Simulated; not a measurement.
# CH3ClFInS: an energy map over two coordinates

Aim: map the energy of CH3ClFInS, SMILES F[CH2][In]([SH])[Cl] over two coordinates, and find its wells, ridges and stiffness.

Computed with an electronic-structure code. Level: RHF/def2-SVP.

## Step 1: Starting geometry

SMILES `F[CH2][In]([SH])[Cl]`, 8 atoms, charge 0, spin multiplicity 1.

Atoms are counted from 1 here; the program's logs count them from 0.

Bond lengths: F1–C2 1.379 Å, C2–In3 2.210 Å, C2–H6 1.111 Å, C2–H7 1.112 Å, In3–S4 2.418 Å, In3–Cl5 2.378 Å, S4–H8 1.365 Å. Angles: F1–C2–In3 110.1°, F1–C2–H6 110.4°, F1–C2–H7 110.4°, In3–C2–H6 108.3°, In3–C2–H7 108.2°, H6–C2–H7 109.3°, C2–In3–S4 126.5°, C2–In3–Cl5 119.7°, S4–In3–Cl5 113.8°, In3–S4–H8 91.4°.

As a file:

```xyz
8
CH3ClFInS
F    -0.7294    0.6289    1.7901
C    -0.1214    1.1894    0.6865
In    0.3124   -0.3720   -0.8156
S    -0.1490   -2.7366   -0.6072
Cl    1.3500    0.2255   -2.8705
H     0.8372    1.6722    0.9751
H    -0.7883    1.9458    0.2186
H    -0.7115   -2.5531    0.6230
```

This geometry comes from a loose relaxation at PBE in a small basis, which is not shown.

## Step 2: Relaxing the molecule

Contents of input.yaml:

```yaml
crystal:
  periodic: [false, false, false]
  atoms:
    - { symbol: F, position_ang: [-0.729364, 0.62892, 1.790055] }
    - { symbol: C, position_ang: [-0.121422, 1.189381, 0.686457] }
    - { symbol: In, position_ang: [0.312353, -0.372041, -0.815595] }
    - { symbol: S, position_ang: [-0.149036, -2.736611, -0.607213] }
    - { symbol: Cl, position_ang: [1.350034, 0.225521, -2.870465] }
    - { symbol: H, position_ang: [0.837236, 1.672161, 0.975095] }
    - { symbol: H, position_ang: [-0.788271, 1.945772, 0.218624] }
    - { symbol: H, position_ang: [-0.711541, -2.553104, 0.623042] }
basis:
  gaussian: { orbitals: def2-SVP }
hamiltonian:
  xc: hf
output:
  forces: true
relax:
  f_tol: 0.003
  max_steps: 120
```

Run with:

```
> dft run input.yaml --threads 1 --pin off --max-ram 2560MiB --backend cpu --events-out ev --progress --plain --runs-dir out
```

Output, shortened:

```text
Warning: RAYON_NUM_THREADS=1 ignored (pool sized by the plan → 1); use --threads N
[...]
Functional definition: HF
[...]
1171 factors; integrals over basis functions are off by at most 3.4e-4 eV
[...]
mean field -32244.87653124 eV, -1184.9773561608 hartree, gradient 2.7e-5 eV, S^2 0.000000; 0 other end points of the search recorded, 0 dependent functions left out
[...]
reference -32244.87653124 eV, -1184.9773561608 hartree; 36, 36 occupied and 69, 69 virtual orbitals, 1171 factors
relax step   1: F+E_penalty+E_count = -32244.87653124 eV  Δ(F+E_penalty+E_count) = +0.000e0 eV  max|allowed force component| = 8.111e-1 eV/Å  Δτ_max = 0.0000 Å  (35 SCF iters, accepted)
[...]
relax step   6: F+E_penalty+E_count = -32244.93545560 eV  Δ(F+E_penalty+E_count) = -1.791e-5 eV  max|allowed force component| = 6.184e-3 eV/Å  Δτ_max = 0.0038 Å  (27 SCF iters, accepted)
[...]
relax step   7: F+E_penalty+E_count = -32244.93545889 eV  Δ(F+E_penalty+E_count) = -3.292e-6 eV  max|allowed force component| = 7.711e-4 eV/Å  Δτ_max = 0.0019 Å  (26 SCF iters, accepted)
1171 factors; integrals over basis functions are off by at most 2.9e-4 eV
mean field -32244.93545889 eV, -1184.9795217120 hartree, gradient 1.4e-5 eV, S^2 0.000000; 1 other end points of the search recorded, 0 dependent functions left out
[...]
reference -32244.93545889 eV, -1184.9795217120 hartree; 36, 36 occupied and 69, 69 virtual orbitals, 1171 factors
Total energy: -32244.93545889 eV, -1184.9795217120 hartree
Atom 0 at    -0.709246     0.639459     1.756138 Å, force     0.000620     0.000424    -0.000746 eV/Å
Atom 1 at    -0.108702     1.195012     0.658411 Å, force    -0.000396    -0.000771     0.000209 eV/Å
Atom 2 at     0.311119    -0.374981    -0.809157 Å, force     0.000223     0.000650    -0.000140 eV/Å
Atom 3 at    -0.166322    -2.717188    -0.595970 Å, force    -0.000187    -0.000295     0.000001 eV/Å
Atom 4 at     1.345355     0.236232    -2.843284 Å, force    -0.000033    -0.000268     0.000163 eV/Å
Atom 5 at     0.810718     1.688143     0.972716 Å, force     0.000107     0.000258     0.000374 eV/Å
Atom 6 at    -0.772534     1.950645     0.239320 Å, force    -0.000328    -0.000136     0.000181 eV/Å
Atom 7 at    -0.710398    -2.617322     0.621827 Å, force    -0.000005     0.000138    -0.000041 eV/Å
Dipole moment:    -0.119193     0.341335     0.382878 e Å
```

It took 29 s on 1 thread of Arm Neoverse V1, shared host; peak memory 0.24 GiB.

Energy and force along the way: (the energy doesn't fall at every step)

```tsv
step	energy from step 1 (eV)	largest force component (eV/Å)
1	0.0000	0.8111
2	0.0036	0.7127
3	-0.0511	0.5480
4	-0.0550	0.4124
5	-0.0589	0.0111
6	-0.0589	0.0062
7	-0.0589	0.0008
```

Bond lengths before and after, largest changes first:

```tsv
bond	before (Å)	after (Å)	change (Å)
S4–H8	1.365	1.338	-0.028
C2–H7	1.112	1.090	-0.022
C2–H6	1.111	1.090	-0.022
C2–In3	2.210	2.190	-0.020
In3–S4	2.418	2.400	-0.018
In3–Cl5	2.378	2.362	-0.016
F1–C2	1.379	1.369	-0.010
```

## Step 3: Setting up the map

The axes are (1) umbrella angle at In3 (between each of its bonds and their common axis; 90 is planar): 13 values from 66 to 114 °; (2) change of the bonds In3–C2, In3–S4, In3–Cl5, all alike: 13 values from −0.255 to 0.394 Å.

Nothing else is relaxed (all other coordinates rigid). Energies count from the relaxed molecule at the same level. Points are written as (first, second).

Of the runs on the grid, 3 are shown in the steps below; the others differ only in the two coordinates.

## Step 4: Grid point (78°, −0.093 Å)

Contents of input.yaml:

```yaml
crystal:
  periodic: [false, false, false]
  atoms:
    - { symbol: F, position_ang: [-1.157049, 0.609284, 1.436699] }
    - { symbol: C, position_ang: [-0.474114, 1.15903, 0.385189] }
    - { symbol: In, position_ang: [0.311119, -0.374981, -0.809157] }
    - { symbol: S, position_ang: [-0.569107, -2.507305, -0.806953] }
    - { symbol: Cl, position_ang: [0.85862, 0.268122, -2.915529] }
    - { symbol: H, position_ang: [0.32174, 1.792559, 0.775776] }
    - { symbol: H, position_ang: [-1.156501, 1.786303, -0.18767] }
    - { symbol: H, position_ang: [-1.134877, -2.401198, 0.400386] }
basis:
  gaussian: { orbitals: def2-SVP }
hamiltonian:
  xc: hf
output:
  forces: true
```

Run with:

```
> dft run input.yaml --threads 1 --pin off --max-ram 2560MiB --backend cpu --events-out ev --progress --plain --runs-dir out
```

Output, shortened:

```text
Warning: RAYON_NUM_THREADS=1 ignored (pool sized by the plan → 1); use --threads N
[...]
[... 1 set-up line as earlier in the session ...]
[...]
1088 factors; integrals over basis functions are off by at most 8.6e-4 eV
[...]
mean field -32244.43400010 eV, -1184.9610934412 hartree, gradient 6.4e-5 eV, S^2 0.000000; 0 other end points of the search recorded, 0 dependent functions left out
[...]
reference -32244.43400010 eV, -1184.9610934412 hartree; 36, 36 occupied and 69, 69 virtual orbitals, 1088 factors
Total energy: -32244.43400010 eV, -1184.9610934412 hartree
Atom 0 at    -1.157049     0.609284     1.436699 Å, force    -0.133648    -0.015643     0.202236 eV/Å
Atom 1 at    -0.474114     1.159030     0.385189 Å, force     0.241018     0.983659     1.035413 eV/Å
Atom 2 at     0.311119    -0.374981    -0.809157 Å, force    -0.486003     0.015215     0.076655 eV/Å
Atom 3 at    -0.569107    -2.507305    -0.806953 Å, force    -0.299248    -1.584725     0.225567 eV/Å
Atom 4 at     0.858620     0.268122    -2.915529 Å, force     0.829597     0.490828    -1.566409 eV/Å
Atom 5 at     0.321740     1.792559     0.775776 Å, force    -0.176981     0.206819     0.123933 eV/Å
Atom 6 at    -1.156501     1.786303    -0.187670 Å, force     0.019481    -0.051683    -0.100490 eV/Å
Atom 7 at    -1.134877    -2.401198     0.400386 Å, force     0.005783    -0.044470     0.003094 eV/Å
Dipole moment:     0.292794     0.262575     0.497753 e Å
```

It took 2.6 s on 1 thread of Arm Neoverse V1, shared host; peak memory 0.21 GiB.

That is 48 kJ/mol from the zero.

## Step 5: Point (114°, 0.070 Å)

Contents of input.yaml:

```yaml
crystal:
  periodic: [false, false, false]
  atoms:
    - { symbol: F, position_ang: [0.313762, 0.362306, 2.103262] }
    - { symbol: C, position_ang: [0.741385, 0.971222, 0.954065] }
    - { symbol: In, position_ang: [0.311119, -0.374981, -0.809157] }
    - { symbol: S, position_ang: [0.765102, -2.723465, -0.19374] }
    - { symbol: Cl, position_ang: [2.173109, 0.055796, -2.313801] }
    - { symbol: H, position_ang: [1.809296, 1.170582, 1.038442] }
    - { symbol: H, position_ang: [0.225638, 1.925293, 0.848969] }
    - { symbol: H, position_ang: [0.266554, -2.620811, 1.043165] }
basis:
  gaussian: { orbitals: def2-SVP }
hamiltonian:
  xc: hf
output:
  forces: true
```

Run with:

```
> dft run input.yaml --threads 1 --pin off --max-ram 2560MiB --backend cpu --events-out ev --progress --plain --runs-dir out
```

Output, shortened:

```text
Warning: RAYON_NUM_THREADS=1 ignored (pool sized by the plan → 1); use --threads N
[...]
[... 1 set-up line as earlier in the session ...]
[...]
1088 factors; integrals over basis functions are off by at most 1.6e-3 eV
[...]
mean field -32243.80765619 eV, -1184.9380757273 hartree, gradient 7.6e-5 eV, S^2 0.000000; 0 other end points of the search recorded, 0 dependent functions left out
[...]
reference -32243.80765619 eV, -1184.9380757273 hartree; 36, 36 occupied and 69, 69 virtual orbitals, 1088 factors
Total energy: -32243.80765619 eV, -1184.9380757273 hartree
Atom 0 at     0.313762     0.362306     2.103262 Å, force     0.057206     0.045816    -0.278441 eV/Å
Atom 1 at     0.741385     0.971222     0.954065 Å, force    -1.232983     0.421464    -0.026831 eV/Å
Atom 2 at     0.311119    -0.374981    -0.809157 Å, force     2.635977    -0.544575     0.997028 eV/Å
Atom 3 at     0.765102    -2.723465    -0.193740 Å, force    -0.685997     0.280633    -0.316215 eV/Å
Atom 4 at     2.173109     0.055796    -2.313801 Å, force    -0.839768     0.113494    -0.160365 eV/Å
Atom 5 at     1.809296     1.170582     1.038442 Å, force     0.055629    -0.359546    -0.391759 eV/Å
Atom 6 at     0.225638     1.925293     0.848969 Å, force     0.062289     0.028266     0.188683 eV/Å
Atom 7 at     0.266554    -2.620811     1.043165 Å, force    -0.052353     0.014448    -0.012101 eV/Å
Dipole moment:    -0.926344     0.496418     0.047047 e Å
```

Run time: 2.7 s. Hardware: 1 thread of Arm Neoverse V1, shared host; peak memory 0.21 GiB.

That is 109 kJ/mol from the zero.

## Step 6: The run at (90°, 0.015 Å)

Contents of input.yaml:

```yaml
crystal:
  periodic: [false, false, false]
  atoms:
    - { symbol: F, position_ang: [-0.712324, 0.650247, 1.766097] }
    - { symbol: C, position_ang: [-0.111747, 1.205794, 0.668387] }
    - { symbol: In, position_ang: [0.311119, -0.374981, -0.809157] }
    - { symbol: S, position_ang: [-0.169491, -2.731798, -0.594722] }
    - { symbol: Cl, position_ang: [1.351741, 0.240142, -2.856283] }
    - { symbol: H, position_ang: [0.80763, 1.698983, 0.982728] }
    - { symbol: H, position_ang: [-0.775594, 1.961378, 0.249232] }
    - { symbol: H, position_ang: [-0.713576, -2.63193, 0.62307] }
basis:
  gaussian: { orbitals: def2-SVP }
hamiltonian:
  xc: hf
output:
  forces: true
```

Run with:

```
> dft run input.yaml --threads 1 --pin off --max-ram 2560MiB --backend cpu --events-out ev --progress --plain --runs-dir out
```

Output, shortened:

```text
Warning: RAYON_NUM_THREADS=1 ignored (pool sized by the plan → 1); use --threads N
[...]
[... 1 set-up line as earlier in the session ...]
[...]
1090 factors; integrals over basis functions are off by at most 8.0e-4 eV
[...]
mean field -32244.93077291 eV, -1184.9793495055 hartree, gradient 7.0e-5 eV, S^2 0.000000; 0 other end points of the search recorded, 0 dependent functions left out
[...]
reference -32244.93077291 eV, -1184.9793495055 hartree; 36, 36 occupied and 69, 69 virtual orbitals, 1090 factors
Total energy: -32244.93077291 eV, -1184.9793495055 hartree
Atom 0 at    -0.712324     0.650247     1.766097 Å, force     0.018696     0.004380    -0.038393 eV/Å
Atom 1 at    -0.111747     1.205794     0.668387 Å, force     0.014764    -0.109110    -0.070449 eV/Å
Atom 2 at     0.311119    -0.374981    -0.809157 Å, force     0.015385    -0.000299    -0.034724 eV/Å
Atom 3 at    -0.169491    -2.731798    -0.594722 Å, force     0.040622     0.185232    -0.023014 eV/Å
Atom 4 at     1.351741     0.240142    -2.856283 Å, force    -0.094575    -0.056657     0.186296 eV/Å
Atom 5 at     0.807630     1.698983     0.982728 Å, force     0.006098    -0.015071    -0.008241 eV/Å
Atom 6 at    -0.775594     1.961378     0.249232 Å, force    -0.001678    -0.014317    -0.011961 eV/Å
Atom 7 at    -0.713576    -2.631930     0.623070 Å, force     0.000688     0.005842     0.000486 eV/Å
Dipole moment:    -0.123210     0.344796     0.393286 e Å
```

Wall time 2.6 s (1 thread of Arm Neoverse V1, shared host); peak memory 0.21 GiB.

That is 0.45 kJ/mol from the zero.

## Step 7: All points together

169 points were computed. Energies in kJ/mol, from the relaxed molecule at the same level:

```csv
"change of the bonds In3–C2, In3–S4, In3–Cl5, all alike (Å) ↓, umbrella angle at In3 (between each of its bonds and their common axis; 90 is planar) (°) →",66,70,74,78,82,86,90,94,98,102,106,110,114
0.394,264,241,222,208,198,192,190,192,198,208,222,241,264
0.340,229,204,185,170,159,153,151,153,159,170,185,204,229
0.286,196,170,150,134,123,116,114,116,123,134,150,170,196
0.232,166,139,118,101,89,82,80,82,89,101,118,139,166
0.178,141,113,90,73,60,53,50,53,60,73,90,113,141
0.124,121,92,68,49,36,29,26,29,36,49,68,92,121
0.070,109,78,53,33,20,12,9,12,20,33,53,78,109
0.015,106,73,47,26,12,3,0,3,12,26,46,73,106
−0.039,115,80,52,30,15,6,3,6,15,30,52,80,114
−0.093,137,100,71,48,32,23,20,23,32,48,71,100,137
−0.147,178,139,107,83,66,56,53,56,66,83,107,139,178
−0.201,240,198,165,139,121,111,107,111,121,139,165,198,240
−0.255,329,284,248,221,202,190,186,190,202,221,248,284,329
```

The largest force on an atom (eV/Å) at each point:

| change of the bonds In3–C2, In3–S4, In3–Cl5, all alike (Å) ↓, umbrella angle at In3 (between each of its bonds and their common axis; 90 is planar) (°) → | 66 | 70 | 74 | 78 | 82 | 86 | 90 | 94 | 98 | 102 | 106 | 110 | 114 |
| --- | --- | --- | --- | --- | --- | --- | --- | --- | --- | --- | --- | --- | --- |
| 0.394 | 4.3 | 3.7 | 3.0 | 2.7 | 2.7 | 2.7 | 2.7 | 2.7 | 2.7 | 2.7 | 3.0 | 3.7 | 4.3 |
| 0.340 | 4.2 | 3.7 | 3.0 | 2.5 | 2.6 | 2.6 | 2.6 | 2.6 | 2.6 | 2.5 | 3.0 | 3.7 | 4.2 |
| 0.286 | 4.1 | 3.6 | 3.0 | 2.4 | 2.4 | 2.4 | 2.4 | 2.4 | 2.4 | 2.4 | 3.0 | 3.6 | 4.1 |
| 0.232 | 4.0 | 3.4 | 2.8 | 2.2 | 2.2 | 2.2 | 2.2 | 2.2 | 2.2 | 2.2 | 2.8 | 3.4 | 4.0 |
| 0.178 | 3.7 | 3.2 | 2.7 | 2.1 | 1.8 | 1.8 | 1.9 | 1.8 | 1.8 | 2.1 | 2.7 | 3.2 | 3.7 |
| 0.124 | 3.3 | 2.9 | 2.4 | 1.9 | 1.4 | 1.4 | 1.4 | 1.4 | 1.4 | 1.9 | 2.4 | 2.9 | 3.3 |
| 0.070 | 2.9 | 2.5 | 2.1 | 1.6 | 1.1 | 0.9 | 0.9 | 0.9 | 1.1 | 1.6 | 2.1 | 2.5 | 2.9 |
| 0.015 | 2.2 | 2.0 | 1.7 | 1.3 | 0.9 | 0.5 | 0.2 | 0.5 | 0.9 | 1.3 | 1.7 | 2.0 | 2.2 |
| −0.039 | 1.7 | 1.4 | 1.1 | 0.9 | 0.7 | 0.7 | 0.6 | 0.7 | 0.7 | 0.9 | 1.1 | 1.4 | 1.7 |
| −0.093 | 2.4 | 2.1 | 2.0 | 1.8 | 1.7 | 1.7 | 1.7 | 1.7 | 1.7 | 1.8 | 2.0 | 2.1 | 2.4 |
| −0.147 | 3.7 | 3.4 | 3.3 | 3.1 | 3.0 | 3.0 | 3.0 | 3.0 | 3.0 | 3.1 | 3.3 | 3.4 | 3.7 |
| −0.201 | 5.3 | 5.1 | 4.9 | 4.7 | 4.6 | 4.6 | 4.6 | 4.6 | 4.6 | 4.7 | 4.9 | 5.1 | 5.3 |
| −0.255 | 7.3 | 7.0 | 6.8 | 6.7 | 6.6 | 6.5 | 6.5 | 6.5 | 6.6 | 6.7 | 6.8 | 7.0 | 7.3 |

## Step 8: Summary of results

```
                       quantity                                                                     value
                   lowest point                                               (90°, 0.015 Å), 0.45 kJ/mol
         highest computed point                              (66°, −0.255 Å), 329 kJ/mol above the lowest
largest force on an atom (eV/Å)  0.2 at (90°, 0.015 Å) to 7.3 at (66°, −0.255 Å); 0.2 at the lowest point
        time for the whole task                                          9.1 min on 1 thread, shared host
```

In words: The lowest computed point is at (90°, 0.015 Å), 0.45 kJ/mol from the relaxed molecule at the same level. The grid is coarse, so the true minimum lies between grid points and may sit elsewhere than the lowest one. No other kind of well shows on this grid. The highest computed point, (66°, −0.255 Å), lies 329 kJ/mol above the lowest. Round the minimum the two coordinates are nearly uncoupled.
